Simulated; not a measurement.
Here is an input file for C₂H₉AsSi₂, SMILES C=C[SiH2][AsH][SiH3]. Write the same calculation for the Python package.

```yaml
crystal:
  periodic: [false, false, false]
  atoms:
    - { symbol: C, position_ang: [2.6488, 0.9888, 0.8135] }
    - { symbol: C, position_ang: [2.1823, 0.1314, -0.0945] }
    - { symbol: Si, position_ang: [0.4165, 0.1793, -0.6324] }
    - { symbol: As, position_ang: [-0.9601, -0.1982, 1.1976] }
    - { symbol: Si, position_ang: [-2.8243, -0.4758, -0.1561] }
    - { symbol: H, position_ang: [2.0025, 1.7376, 1.2615] }
    - { symbol: H, position_ang: [3.6899, 0.9447, 1.116] }
    - { symbol: H, position_ang: [2.8449, -0.609, -0.5305] }
    - { symbol: H, position_ang: [0.1881, -0.8628, -1.6443] }
    - { symbol: H, position_ang: [0.1136, 1.4977, -1.2084] }
    - { symbol: H, position_ang: [-0.648, -1.7302, 1.2019] }
    - { symbol: H, position_ang: [-3.2063, 0.8222, -0.7317] }
    - { symbol: H, position_ang: [-3.9364, -1.0057, 0.6466] }
    - { symbol: H, position_ang: [-2.5115, -1.42, -1.2393] }
basis:
  gaussian:
    orbitals: def2-SVP
hamiltonian:
  xc: b3lyp
  dispersion: d4
relax:
  f_tol: 0.02
```

`c2h9assi2_opt.py`:
```python
import dft as az
import numpy as np

BASIS = "def2-SVP"
FUNCTIONAL = "b3lyp"
VDW = "d4"

c2h9assi2 = (
    az.Crystal.molecule()
    .atom("C", (2.6488, 0.9888, 0.8135))
    .atom("C", (2.1823, 0.1314, -0.0945))
    .atom("Si", (0.4165, 0.1793, -0.6324))
    .atom("As", (-0.9601, -0.1982, 1.1976))
    .atom("Si", (-2.8243, -0.4758, -0.1561))
    .atom("H", (2.0025, 1.7376, 1.2615))
    .atom("H", (3.6899, 0.9447, 1.116))
    .atom("H", (2.8449, -0.609, -0.5305))
    .atom("H", (0.1881, -0.8628, -1.6443))
    .atom("H", (0.1136, 1.4977, -1.2084))
    .atom("H", (-0.648, -1.7302, 1.2019))
    .atom("H", (-3.2063, 0.8222, -0.7317))
    .atom("H", (-3.9364, -1.0057, 0.6466))
    .atom("H", (-2.5115, -1.42, -1.2393))
)

calculation = (
    c2h9assi2.calculation()
    .basis(gaussian=BASIS)
    .functional(FUNCTIONAL, dispersion=VDW)
)
symbols = [site.symbol for site in c2h9assi2.cartesian_sites]
start = np.array([site.position_ang for site in c2h9assi2.cartesian_sites], dtype=float)
def progress(event):
    if event["event"] == "relax_step":
        row = event["data"]
        print(f"step {row['step']:3d}  E = {row['lagrangian_ev']:.6f} eV  max force {row['allowed_force_max_ev_ang']:.4f} eV/A")


summary = calculation.relax(force_tolerance=0.02).session().plan().execute(on_event=progress).report
end = np.array(summary["positions_ang"])

print(f"E = {summary['free_energy_ev']:.6f} eV = {summary['free_energy_ev'] / 27.211386246:.7f} Ha")
print("converged:", summary["converged"], " doubts:", summary["published_state_doubts"] or "none")

print("bond        before    after (A)")
for i, j in [(0, 1), (0, 5), (0, 6), (1, 2), (1, 7), (2, 3), (2, 8), (2, 9), (3, 4), (3, 10), (4, 11), (4, 12), (4, 13)]:
    d0, d1 = (np.linalg.norm(xyz[i] - xyz[j]) for xyz in (start, end))
    print(f"{symbols[i]}{i}-{symbols[j]}{j}".ljust(10), f"{d0:8.4f} {d1:8.4f}")

charges = summary["charge_distribution"]
print("dipole moment", round(4.803205 * float(np.linalg.norm(charges["dipole_moment_e_ang"])), 3), "D")
print("Mulliken:", [(s, round(q, 3)) for s, q in zip(symbols, charges["mulliken_charges_e"])])
with open("c2h9assi2_opt.xyz", "w") as handle:
    handle.write(f"{len(symbols)}\nrelaxed C2H9AsSi2\n")
    handle.writelines(f"{s:2s} {x:11.6f} {y:11.6f} {z:11.6f}\n" for s, (x, y, z) in zip(symbols, end))
```

Running `python c2h9assi2_opt.py` prints:
```text
step   1  E = -78805.762283 eV  max force 1.0211 eV/A
step   2  E = -78805.885178 eV  max force 0.3220 eV/A
step   3  E = -78805.902931 eV  max force 0.1563 eV/A
step   4  E = -78805.905537 eV  max force 0.1396 eV/A
step   5  E = -78805.910017 eV  max force 0.0497 eV/A
step   6  E = -78805.910706 eV  max force 0.0248 eV/A
step   7  E = -78805.913664 eV  max force 0.0280 eV/A
step   8  E = -78805.915163 eV  max force 0.0615 eV/A
step   9  E = -78805.916318 eV  max force 0.1665 eV/A
step  10  E = -78805.918864 eV  max force 0.1300 eV/A
step  11  E = -78805.917633 eV  max force 0.2466 eV/A
step  12  E = -78805.924148 eV  max force 0.0737 eV/A
step  13  E = -78805.928996 eV  max force 0.0667 eV/A
step  14  E = -78805.932634 eV  max force 0.1806 eV/A
step  15  E = -78805.937744 eV  max force 0.1836 eV/A
step  16  E = -78805.941812 eV  max force 0.1474 eV/A
step  17  E = -78805.944227 eV  max force 0.0776 eV/A
step  18  E = -78805.943831 eV  max force 0.1788 eV/A
step  19  E = -78805.946452 eV  max force 0.0794 eV/A
step  20  E = -78805.947128 eV  max force 0.0578 eV/A
step  21  E = -78805.947456 eV  max force 0.0533 eV/A
step  22  E = -78805.947671 eV  max force 0.0360 eV/A
step  23  E = -78805.947807 eV  max force 0.0061 eV/A
E = -78805.948112 eV = -2896.0651765 Ha
converged: True  doubts: none
bond        before    after (A)
C0-C1        1.3331   1.3394
C0-H5        1.0859   1.0963
C0-H6        1.0851   1.0960
C1-Si2       1.8465   1.8758
C1-H7        1.0850   1.0996
Si2-As3      2.3209   2.3887
Si2-H8       1.4704   1.4939
Si2-H9       1.4703   1.4951
As3-Si4      2.3205   2.3845
As3-H10      1.5635   1.5303
Si4-H11      1.4704   1.4912
Si4-H12      1.4703   1.4915
Si4-H13      1.4706   1.4925
dipole moment 0.825 D
Mulliken: [('C', -0.025), ('C', -0.2), ('Si', 0.381), ('As', -0.167), ('Si', 0.302), ('H', 0.041), ('H', 0.033), ('H', 0.033), ('H', -0.076), ('H', -0.079), ('H', -0.027), ('H', -0.072), ('H', -0.069), ('H', -0.075)]
```

Reading the output:
- These settings explore the input space; basis and method may be short of convergence.
- The end point is the stationary point reached from this start; no frequency run checks that it is a minimum, and the basis set is modest.
- b3lyp holds the VWN-RPA fit, as in Gaussian; the form of ORCA and Turbomole is b3lyp5.
- Finished in 3.4 min on 1 thread of Intel(R) Xeon(R) 6975P-C (Granite Rapids) (shared host), peak memory 0.48 GiB.

(Lines on the test bed's own set-up are left out of the output.)
